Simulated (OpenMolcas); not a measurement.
# HgCl2 (SMILES [Cl][Hg][Cl]), step by step

We compute a series of 18 runs (UHF/def2-SVP, CASSCF(6,5)/def2-SVP, CASPT2[IPEA 0.15](6,5)/def2-SVP, MC-PDFT[tPBE](6,5)/def2-SVP, CASPT2[IPEA 0.15](5,5)/def2-SVP, PC-NEVPT2(6,5)/def2-SVP, MC-PDFT[tLSDA](6,5)/def2-SVP, CASPT2[IPEA 0](6,5)/def2-SVP, and more) of Cl2Hg. 

Program for the calculation: OpenMolcas 26.06.

1 further run of the same task is left out (it didn't finish).

### 1 Starting point

HgCl2 has 3 atoms, charge 0, and is taken as a singlet. As SMILES, `[Cl][Hg][Cl]`. The shape comes from GFN2-xTB, which is rough for such elements, and wasn't checked as a minimum.

Bond lengths: Hg1–Cl2 2.300 Å, Hg1–Cl3 2.303 Å. Angles: Cl2–Hg1–Cl3 179.5°.

### 2 The energy at UHF/def2-SVP (core potential, scramble 0.25) (run 1)

File step1.input:

```
&GATEWAY
Coord
3
bohr
Hg    -0.01148953    -0.00663294     0.00154958
Cl    -0.02777897    -0.03839923     4.34844879
Cl     0.03926851     0.04503217    -4.34999836
Basis=def2-SVP
Group=NoSym
&SEWARD
&SCF
UHF
Scramble=0.25
PrOrbitals=1 1
```

Run with:

```console
$ export MOLCAS_MEM=1860
$ pymolcas step1.input > step1.log
```

The program printed:

```text
--- Start Module: gateway ---
[...]
--- Stop Module: gateway /rc=_RC_ALL_IS_WELL_ ---
--- Start Module: seward ---
[...]
      Basis functions           68
--- Stop Module: seward /rc=_RC_ALL_IS_WELL_ ---
[...]
--- Start Module: scf ---
[...]
       Convergence after  13 Iterations
[...]
::    Total SCF energy                              -1071.2906954238
[...]
      Total spin, S                                     0.0000000003
[...]
      Total electronic charge=   54.000000
      Total            charge=   -0.000000
[...]
      Dipole Moment (debye):
      Origin of the operator (angstrom)=   -0.0037   -0.0022    0.0005
                   X= -3.1759E-02               Y= -1.8372E-02               Z=  1.1525E-02           Total=  3.8458E-02
      Quadrupole Moment (debye*angstrom):
[...]
--- Stop Module: scf /rc=_RC_ALL_IS_WELL_ ---
[...]
```

Run time: 3.3 s. Hardware: 1 thread of Arm Neoverse V2, shared host; peak memory 0.41 GiB.

### 3 The vertical excitations at CASSCF(6,5)/def2-SVP (core potential, 2 states averaged) (run 2)

File step2.input:

```
* Cl2Hg CASSCF
&GATEWAY
Coord
3
bohr
Hg    -0.01148953    -0.00663294     0.00154958
Cl    -0.02777897    -0.03839923     4.34844879
Cl     0.03926851     0.04503217    -4.34999836
Basis = def2-SVP
Group = NoSym
&SEWARD
&RASSCF
FileOrb = $CurrDir/step1.UnaOrb
Spin = 1
Nactel = 6 0 0
Inactive = 24
Ras2 = 5
CIRoot = 2 2 1
OrbListing = Few
OrbAppear = Compact
```

Run with:

```console
$ export MOLCAS_MEM=1860
$ pymolcas step2.input > step2.log
```

The program printed:

```text
--- Start Module: gateway ---
[...]
--- Stop Module: gateway /rc=_RC_ALL_IS_WELL_ ---
--- Start Module: seward ---
[...]
      Basis functions           68
--- Stop Module: seward /rc=_RC_ALL_IS_WELL_ ---
[...]
--- Start Module: rasscf ---
[...]
      Number of active orbitals                  5
[...]
      Spin quantum number                      0.0
[...]
      Active orbitals                            5
[...]
      Number of CSFs                            50
[...]
      Number of root(s) required                 2
[...]
      Convergence after 32 iterations
[...]
      printout of CI-coefficients larger than  0.05 for root  1
      energy=   -1071.301735
      conf/sym  11111     Coeff  Weight
             1  22200  -0.98232 0.96495
             2  22ud0  -0.13044 0.01702
             3  22020   0.09153 0.00838
            10  2udud  -0.05164 0.00267
[...]
      Natural orbitals and occupation numbers for root  1
      sym 1:   1.999657   1.988166   1.974910   0.030095   0.007172
      Natural orbitals and occupation numbers for root  2
      sym 1:   0.999666   1.990533   1.999654   1.001293   0.008855
      ************************************************************************************************************************
      *                                                    Final results                                                     *
[...]
::    RASSCF root number  1 Total energy:  -1071.30173530
::    RASSCF root number  2 Total energy:  -1071.09502462
[...]
      Total electronic charge=   54.000000
      Total            charge=   -0.000000
[...]
      Dipole Moment (debye):
      Origin of the operator (angstrom)=   -0.0037   -0.0022    0.0005
                   X= -2.9063E-02               Y= -4.8920E-02               Z=  6.2181E+00           Total=  6.2183E+00
      Quadrupole Moment (debye*angstrom):
[...]
--- Stop Module: rasscf /rc=_RC_ALL_IS_WELL_ ---
[...]
```

Wall time 6.9 s (1 thread of Arm Neoverse V2, shared host); peak memory 0.41 GiB.

Runs 3 to 9 aren't shown in full; the table further down has their settings and results.

### 4 The vertical excitations at CASPT2[IPEA 0.15](6,5)/def2-SVP (core potential, ipea shift 0.15 Eh, pt2 variant MS, 2 states averaged, sigma1 shift 0.2) (run 10)

File step10.inp:

```
&GATEWAY
  Coord
  3
  bohr
  Hg    -0.01148953    -0.00663294     0.00154958
  Cl    -0.02777897    -0.03839923     4.34844879
  Cl     0.03926851     0.04503217    -4.34999836
  Basis=def2-SVP
  Group=NoSym

&SEWARD

&RASSCF
  FileOrb=$CurrDir/step2.RasOrb
  Spin=1
  Nactel=6 0 0
  Inactive=24
  Ras2=5
  CIRoot=2 2 1
  OrbListing=Few
  OrbAppear=Compact

&CASPT2
  Multistate=all
  IPEA=0.15
  Sig1=0.2

&RASSI
  NrOfJobIphs=1 all
  IphNames
  JOBMIX
  EJob
```

Run with:

```console
$ export MOLCAS_MEM=1860
$ pymolcas step10.inp > step10.log
```

The program printed:

```text
--- Start Module: gateway ---
[...]
--- Stop Module: gateway /rc=_RC_ALL_IS_WELL_ ---
[...]
      Basis functions           68
[...]
      Number of active orbitals                  5
[...]
      Spin quantum number                      0.0
[...]
      Active orbitals                            5
[...]
      Number of CSFs                            50
[...]
      Number of root(s) required                 2
[...]
      Convergence after  4 iterations
[...]
      printout of CI-coefficients larger than  0.05 for root  1
      energy=   -1071.301735
      conf/sym  11111     Coeff  Weight
             1  22200  -0.98232 0.96495
             2  22ud0  -0.13044 0.01702
             3  22020   0.09153 0.00838
            10  2udud  -0.05163 0.00267
[...]
      Natural orbitals and occupation numbers for root  1
      sym 1:   1.999657   1.988166   1.974910   0.030095   0.007172
      Natural orbitals and occupation numbers for root  2
      sym 1:   0.999664   1.990533   1.999654   1.001295   0.008855
      ************************************************************************************************************************
      *                                                    Final results                                                     *
[...]
::    RASSCF root number  1 Total energy:  -1071.30173525
::    RASSCF root number  2 Total energy:  -1071.09502467
[...]
      Total electronic charge=   54.000000
      Total            charge=   -0.000000
[...]
      Dipole Moment (debye):
      Origin of the operator (angstrom)=   -0.0037   -0.0022    0.0005
                   X= -2.8996E-02               Y= -4.8884E-02               Z=  6.2180E+00           Total=  6.2183E+00
      Quadrupole Moment (debye*angstrom):
[...]
--- Start Module: caspt2 ---
[...]
::    MS-CASPT2 Root  1     Total energy:  -1071.91554352
::    MS-CASPT2 Root  2     Total energy:  -1071.72730106
[...]
--- Stop Module: caspt2 /rc=_RC_ALL_IS_WELL_ ---
[...]
--- Start Module: rassi ---
[...]
::    RASSI State    1     Total energy:   -1071.91554352033381
::    RASSI State    2     Total energy:   -1071.72730106267591
[...]
  SPIN-FREE ENERGIES:
  (Shifted by EMIN (a.u.) =      -1071.9155435203)
 SF State       Relative EMIN(au)   Rel lowest level(eV)    D:o, cm**(-1)
     1             0.0000000000        0.0000000000              0.0000
     2             0.1882424577        5.1223382232          41314.4440
[...]
--- Stop Module: rassi /rc=_RC_ALL_IS_WELL_ ---
[...]
```

It took 5.1 s on 1 thread of Arm Neoverse V2, shared host; peak memory 0.41 GiB.

Runs 11 to 17 aren't shown in full; the table further down has their settings and results.

### 5 The energy at DMRG(6,5)/def2-SVP (core potential, bond dimension 16) (run 18)

File step18.input:

```
&gateway
coord
3
bohr
Hg    -0.01148953    -0.00663294     0.00154958
Cl    -0.02777897    -0.03839923     4.34844879
Cl     0.03926851     0.04503217    -4.34999836
basis
def2-SVP
group
NoSym
&seward
&rasscf
fileorb
$CurrDir/step2.RasOrb
spin
1
nactel
6 0 0
inactive
24
ras2
5
orblisting
Few
orbappear
Compact
dmrg
rginput
nsweeps = 4
max_bond_dimension = 16
EndRG
```

Run with:

```console
$ export MOLCAS_MEM=1860
$ pymolcas step18.input > step18.log
```

The program printed:

```text
--- Start Module: gateway ---
[...]
--- Stop Module: gateway /rc=_RC_ALL_IS_WELL_ ---
--- Start Module: seward ---
[...]
      Basis functions           68
--- Stop Module: seward /rc=_RC_ALL_IS_WELL_ ---
[...]
--- Start Module: rasscf ---
[...]
      Number of active orbitals                  5
[...]
      Spin quantum number                      0.0
[...]
      Active orbitals                            5
[...]
      Jacobi-Davidson threshold                   0.100E-10
[...]
      Number of root(s) required                 1
[...]
      Convergence after 40 iterations
[...]
      Natural orbitals and occupation numbers for root  1
      sym 1:   1.999079   1.986649   1.977553   0.028564   0.008155
      ************************************************************************************************************************
      *                                                    Final results                                                     *
[...]
::    RASSCF root number  1 Total energy:  -1071.31134909
[...]
      Total electronic charge=   54.000000
      Total            charge=   -0.000000
[...]
      Dipole Moment (debye):
      Origin of the operator (angstrom)=   -0.0037   -0.0022    0.0005
                   X= -2.9453E-02               Y= -1.7256E-02               Z=  5.2264E-02           Total=  6.2425E-02
      Quadrupole Moment (debye*angstrom):
[...]
--- Stop Module: rasscf /rc=_RC_ALL_IS_WELL_ ---
[...]
```

Run time: 19 s. Hardware: 1 thread of Arm Neoverse V2, shared host; peak memory 0.41 GiB.

### 6 All runs side by side

```
run                                                                                                                        level      starting guess      task         partner    energy (Eh)  dipole moment (D) of the reference  wall time
  1                                                                                 UHF/def2-SVP (core potential, scramble 0.25)                   –    energy            base   -1071.290695                                0.04      3.3 s
  2                                                                     CASSCF(6,5)/def2-SVP (core potential, 2 states averaged)  orbitals of step 1   excited            base   -1071.301735                                0.05      6.9 s
  3        CASPT2[IPEA 0.15](6,5)/def2-SVP (core potential, fock type G2, ipea shift 0.15 Eh, pt2 variant SS, real shift 0.3 Eh)  orbitals of step 2   excited            base   -1071.911512                                0.05      4.8 s
  4                                                                                 MC-PDFT[tPBE](6,5)/def2-SVP (core potential)  orbitals of step 2  gradient            base   -1073.270428                                0.06       11 s
  5  CASPT2[IPEA 0.15](6,5)/def2-SVP (core potential, ipea shift 0.15 Eh, pt2 variant XMS, real shift 0.2 Eh, 2 states averaged)  orbitals of step 2   excited            base   -1071.920286                                0.05      4.2 s
  6                       CASPT2[IPEA 0.15](5,5)/def2-SVP (core potential, ipea shift 0.15 Eh, pt2 variant SS, sigma2 shift 0.3)  orbitals of step 2    energy          cation   -1071.507293                                   –      6.9 s
  7                                        PC-NEVPT2(6,5)/def2-SVP (core potential, pt2 variant QD-PC-NEVPT2, 2 states averaged)  orbitals of step 2   excited  Hg1–Cl3 5.76 Å   -1071.797535                                2.86      5.4 s
  8                                          MC-PDFT[tLSDA](6,5)/def2-SVP (core potential, hybrid share 0.25, 2 states averaged)  orbitals of step 2   excited            base   -1071.454998                                   –      3.9 s
  9        CASPT2[IPEA 0](6,5)/def2-SVP (core potential, ipea shift 0 Eh, pt2 variant XDW, real shift 0.2 Eh, 2 states averaged)  orbitals of step 2   excited            base   -1071.913939                                0.05      4.8 s
 10    CASPT2[IPEA 0.15](6,5)/def2-SVP (core potential, ipea shift 0.15 Eh, pt2 variant MS, 2 states averaged, sigma1 shift 0.2)  orbitals of step 2   excited            base   -1071.915544                                0.05      5.1 s
 11                                                                      CASSCF(6,5)/def2-SVP (core potential, valence bond yes)  orbitals of step 2    energy            base   -1071.311349                                0.06      7.5 s
 12                                                             CASSCF(6,5)/def2-SVP (core potential, root 2, 2 states averaged)  orbitals of step 2  optimise            base   -1071.208668                                   –       98 s
 13                                                                                        CASSCF(6,5)/def2-SVP (core potential)  orbitals of step 2  optimise            base   -1071.311691                                0.05       24 s
 14                                 RASPT2(6,9)/def2-SVP (core potential, ipea shift 0.25 Eh, pt2 variant SS, 2 states averaged)  orbitals of step 2   excited            base  not converged                                   –       87 s
 15                                        PC-NEVPT2(6,5)/def2-SVP (core potential, pt2 variant QD-PC-NEVPT2, 2 states averaged)  orbitals of step 2   excited            base   -1071.916005                                0.05      3.9 s
 16                                                              MC-PDFT[tPBE](6,5)/def2-SVP (core potential, 2 states averaged)  orbitals of step 2   excited            base   -1073.270247                                0.05      5.1 s
 17                                                                     CASSCF(6,5)/def2-SVP (core potential, 2 states averaged)  orbitals of step 2   excited            base   -1071.301735                                0.05      3.3 s
 18                                                                       DMRG(6,5)/def2-SVP (core potential, bond dimension 16)  orbitals of step 2    energy            base   -1071.311349                                0.06       19 s
```

### 7 What came out

```
                                                           quantity           value
                           run 18, DMRG(6,5)/def2-SVP: total energy  -1071.31135 Eh
         run 18, DMRG(6,5)/def2-SVP: dipole moment (CASSCF density)          0.06 D
energy change with the Hg1–Cl3 bond stretched from 2.303 to 5.758 Å        3.224 eV
```

**Reading.** With the Hg1–Cl3 bond stretched from 2.303 to 5.758 Å the energy rises by 3.22 eV (311 kJ/mol). The first shape isn't relaxed at this level, so the change isn't measured from a minimum. Below the UHF energy at the same shape and in the same basis (def2-SVP): CASSCF(6,5) -20.7 mEh; DMRG(6,5) -20.7 mEh. Active-space methods hold only the correlation inside their space unless a perturbation or CI step follows. All runs together took 5.1 min, the longest 98 s. 1 of the 18 runs did not end normally.
